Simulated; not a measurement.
# SrMnO3 (Pm-3m): equation of state, part 2 of 2

Aim: the bulk modulus of SrMnO3 (Pm-3m) from energies at several volumes around the relaxed one.

DFT PBE, scalar-relativistic, plane waves, PAW. Earlier steps stand in the parts before. Spin polarisation is switched off on purpose; where the compound carries moments, volume, stiffness and gap are then not the real material's.

## 5. Volume × 1.040

Input file input.yaml:

```yaml
crystal:
  lattice:
    - [3.846885511, 0.0, 0.0]
    - [0.0, 3.846885511, 0.0]
    - [0.0, 0.0, 3.846885511]
  atoms:
    - { symbol: Sr, position: [0.5, 0.5, 0.5] }
    - { symbol: Mn, position: [0.0, 0.0, 0.0] }
    - { symbol: O, position: [0.5, 0.0, 0.0] }
    - { symbol: O, position: [0.0, 0.5, 0.0] }
    - { symbol: O, position: [0.0, 0.0, 0.5] }
basis:
  ecutwfc: 420
  ecutrho_ratio: 4
kpoints:
  mp_grid: { grid: [8, 8, 8] }
hamiltonian:
  xc: pbe
scf:
  occupations: { method: gaussian, width: 0.05 }
output:
  forces: true
  stress: true
  eigenvalues: true
```

The run is started by

```
dft run input.yaml --threads 1 --pin off --max-ram 2560MiB --backend cpu --events-out ev --progress --plain --runs-dir out
```

Output:

```text
Warning: RAYON_NUM_THREADS=1 ignored (pool sized by the plan → 1); use --threads N
Engine: dft, x86_64-unknown-linux-gnu
Pseudopotentials: kind: paw
Pseudopotential: Sr, paw, valence charge 10, recommended cutoff 420 eV (normal), Sr.paw
Pseudopotential: Mn, paw, valence charge 15, recommended cutoff 420 eV (normal), Mn.paw
Pseudopotential: O, paw, valence charge 6, recommended cutoff 420 eV (normal), O.paw
Functional definition: PBE
  parameter kappa = 0.804
  parameter beta = 0.06672455060314922
  exchange = pbe_x(kappa = kappa, mu = beta*pi^2/3)
  correlation = pbe_c(beta = beta)
Crystal: 5 atoms, lattice volume = 56.928 Å³
Basis set: ecut = 420 eV, 1141 PW (Γ), exchange–correlation on 54×54×54 points (8 copies of the dense FFT grid, shifted against one another)
Bands: 27, of which v1, the nominal top of the filled ones, is band 22 counted from 1 (21 counted from 0)
Symmetry: 48 space group operations
Space group: Pm-3m (ITA 221), of the structure as read, at distance tolerance 3.8e-5 Å
k-points: 35 of 512
Non-local potential: Sr, projectors of the file, l = 0: 3, l = 1: 2, l = 2: 2
Non-local potential: Mn, projectors of the file, l = 0: 3, l = 1: 2, l = 2: 3, l = 3: 1
Non-local potential: O, projectors of the file, l = 0: 2, l = 1: 2, l = 2: 1
PAW form: soft (Blöchl's): semilocal exchange-correlation on the pseudo side does not see the compensation charge
PAW one-centre angular grid: Sr, 110 points (default); XC on 64 Gauss nodes
PAW one-centre angular grid: Mn, 590 points (default); XC on 64 Gauss nodes
PAW one-centre angular grid: O, 110 points (default); XC on 64 Gauss nodes
Initial density: superposition of atomic densities (neutral atoms: chi_scale 0, normalization atom), corrected by the library's trained network
Initial wavefunctions: pseudopotential atomic-orbital guess
Functional: x = pbe(κ = 0.804, μ = 0.2195149727645171), c = pbe(β = 0.06672455060314922)
SCF iter   1: F=—  HF=-9148.185623 eV  |F-HF|=—  |Δ(HF+E_count)|=         —  Δρ=7.78e-3  dr2=3.55e-2  ethr=1.77e-3  ⟨swp⟩=6.8  Hψ=4281  notcnv=0
preconditioner: auto → Kerker (q_TF=auto, 2.604 Å⁻¹)  [metal: Δε(μ)=0.011 eV  Ē_g=11.519 eV  σ=0.050 eV  W_gap=0.12  n_scr=18 (ndim 8)  ℏωp=28.3 eV  f_vac=0.002  D(μ)=12.83/eV (n_scr^D=250)]
SCF iter   2: F=—  HF=-9148.186477 eV  |F-HF|=—  |Δ(HF+E_count)|=   8.54e-4  Δρ=3.87e-3  dr2=9.38e-3  ethr=8.26e-5  ⟨swp⟩=2.1  Hψ=1516  notcnv=0
SCF iter   3: F=—  HF=-9148.185751 eV  |F-HF|=—  |Δ(HF+E_count)|=   7.26e-4  Δρ=7.50e-4  dr2=2.43e-4  ethr=2.18e-5  ⟨swp⟩=1.0  Hψ=948  notcnv=0
SCF iter   4: F=—  HF=-9148.185708 eV  |F-HF|=—  |Δ(HF+E_count)|=   4.35e-5  Δρ=2.25e-4  dr2=1.79e-5  ethr=5.64e-7  ⟨swp⟩=2.0  Hψ=1491  notcnv=0
SCF iter   5: F=—  HF=-9148.186272 eV  |F-HF|=—  |Δ(HF+E_count)|=   5.64e-4  Δρ=4.74e-5  dr2=1.10e-6  ethr=4.17e-8  ⟨swp⟩=2.1  Hψ=1543  notcnv=0
SCF iter   6: F=—  HF=-9148.186272 eV  |F-HF|=—  |Δ(HF+E_count)|=   3.88e-8  Δρ=1.29e-5  dr2=1.72e-7  ethr=2.33e-10  ⟨swp⟩=6.9  Hψ=4656  notcnv=0
SCF iter   7: F=-9148.186272 eV  HF=-9148.186272 eV  |F-HF|=6.12e-8  |Δ(HF+E_count)|=   2.06e-8  Δρ=9.18e-6  dr2=8.62e-8  ethr=2.33e-10  ⟨swp⟩=4.1  Hψ=3281  notcnv=0
SCF 1 converged in 7 iterations: F = -9148.186272 eV  dr2 = 8.62e-8
SCF converged after 7 iterations
Free energy (F): -9148.186272 eV
Harris-Foulkes:  -9148.186272 eV  (|F-HF|=6.12e-8)
Internal energy: -9148.169540 eV  (E = F + TS)
E sigma→0 (E₀):  -9148.177906 eV
Entropy (-TS):   -0.016732 eV (-3.346 meV/atom)
Fermi energy:    11.374658 eV
--- Per-component energies (eV) ---
  E_band       = -309.292370
  E_kinetic    = 1073.166689
  E_local      = -3775.606919  (includes V_loc(G=0)·N_el)
  E_nonlocal   = 580.863960
  E_hartree    = 1419.451279
  E_xc         = -509.735280
  E_vxc        = -591.996494  (∫ρ·V_xc dr)
  E_paw        = -4461.757896  (= ΣΔE_a)
  E_vpaw       = -434.612812  (= ΣTr[D̂ρ^β])
  E_aug_tail   = 0.007280  (compensation charges beyond the density's cutoff)
  E_ewald      = -3474.558652
  E_smearing   = -0.016732  (= −TS)
  E_closure    = 0.000000  (closes the sum)
  Σ components = -9148.186272   (vs F -9148.186272, Δ=0.00e0)
--- Forces (eV/Å), atoms counted from 1 ---
  atom   1  Sr    -0.00000000     0.00000000     0.00000000
  atom   2  Mn     0.00000000    -0.00000000    -0.00000000
  atom   3  O     -0.00000000    -0.00000000     0.00000000
  atom   4  O      0.00000000    -0.00000000    -0.00000000
  atom   5  O      0.00000000     0.00000000     0.00000000
  max |Σ_I F_I| component: 1.35e-29 eV/Å
--- Stress (GPa, compression-positive) ---
       -6.341241      -0.000000       0.000000
        0.000000      -6.341241       0.000000
        0.000000       0.000000      -6.341241
  P = ⅓ Tr σ = -6.3412 GPa (-63.412 kbar)
--- Band table (eV; the first three rows and the last of 35) ---
  k-point 0: bands = ["-69.1267", "-37.8465", "-37.8465", "-37.8465", "-22.2276", "-7.7132", "-6.3133", "-6.3133", "-4.2313", "-4.2313", "-4.2313", "6.5803", "6.5803", "6.5803", "8.9889", "8.9889", "8.9889", "9.7269", "9.7269", "9.7269", "9.7822", "9.7822", "9.7822", "11.3344", "11.3344", "15.9105", "15.9105"]
  k-point 1: bands = ["-69.1267", "-37.8473", "-37.8464", "-37.8464", "-22.2233", "-7.7092", "-6.3690", "-6.3070", "-4.2217", "-4.2217", "-4.1280", "6.3480", "6.5801", "6.5801", "8.6102", "8.6102", "8.8518", "9.1849", "9.5100", "9.5100", "9.7904", "10.3494", "10.3494", "11.3362", "11.9070", "16.1743", "16.1903"]
  k-point 2: bands = ["-69.1267", "-37.8491", "-37.8463", "-37.8463", "-22.2128", "-7.7227", "-6.4457", "-6.2919", "-4.1982", "-4.1982", "-3.9113", "5.8251", "6.5848", "6.5848", "8.0434", "8.0434", "8.4047", "8.5490", "9.3809", "9.3809", "9.8104", "10.9779", "10.9779", "11.3397", "12.7407", "16.8623", "16.8732"]
  k-point 34: bands = ["-69.1266", "-37.8510", "-37.8510", "-37.8510", "-22.1505", "-6.4026", "-6.4026", "-6.4026", "-4.5319", "-4.5319", "-4.5319", "4.3247", "5.4738", "5.4738", "6.2448", "6.2448", "6.2448", "10.1703", "10.1703", "10.1703", "11.8877", "11.8877", "11.8877", "15.4369", "15.4369", "17.5209", "17.5209"]
```

Run time: 1.4 s. Hardware: 1 thread of AMD EPYC 9R45 (Zen 5), shared host; peak memory 0.38 GiB.

Read off: volume 11.386 Å³/atom, pressure -6.34 GPa, a metal on this mesh.

## 6. Energy and pressure against volume

Energies have the smearing extrapolated to zero and count from the lowest point.

| volume (Å³/atom) | energy (meV/atom) | pressure (GPa) | gap (eV) |
| --- | --- | --- | --- |
| 10.510 | 10.25 | 7.91 | metal |
| 10.729 | 2.43 | 3.73 | metal |
| 10.948 | 0.00 | 0.00 | metal |
| 11.167 | 2.30 | -3.34 | metal |
| 11.386 | 8.98 | -6.34 | metal |

volume (Å³/atom), energy (meV/atom) and a bar:
```
    10.51       10.3 ##############################
    10.73        2.4 #######
    10.95        0.0 
    11.17        2.3 #######
    11.39        9.0 ##########################
```

## 7. Results

This closing draws on all 2 parts.

```
          quantity           value
                V0  10.947 Å³/atom
                B0         176 GPa
               B0′             4.2
scatter of the fit  0.015 meV/atom
```

The fitted minimum lies at 10.95 Å³/atom, and the bulk modulus is 176 GPa. One per cent of compression takes about 1.8 GPa. These are values at 0 K without zero-point motion. Spin polarisation wasn't allowed in this run.
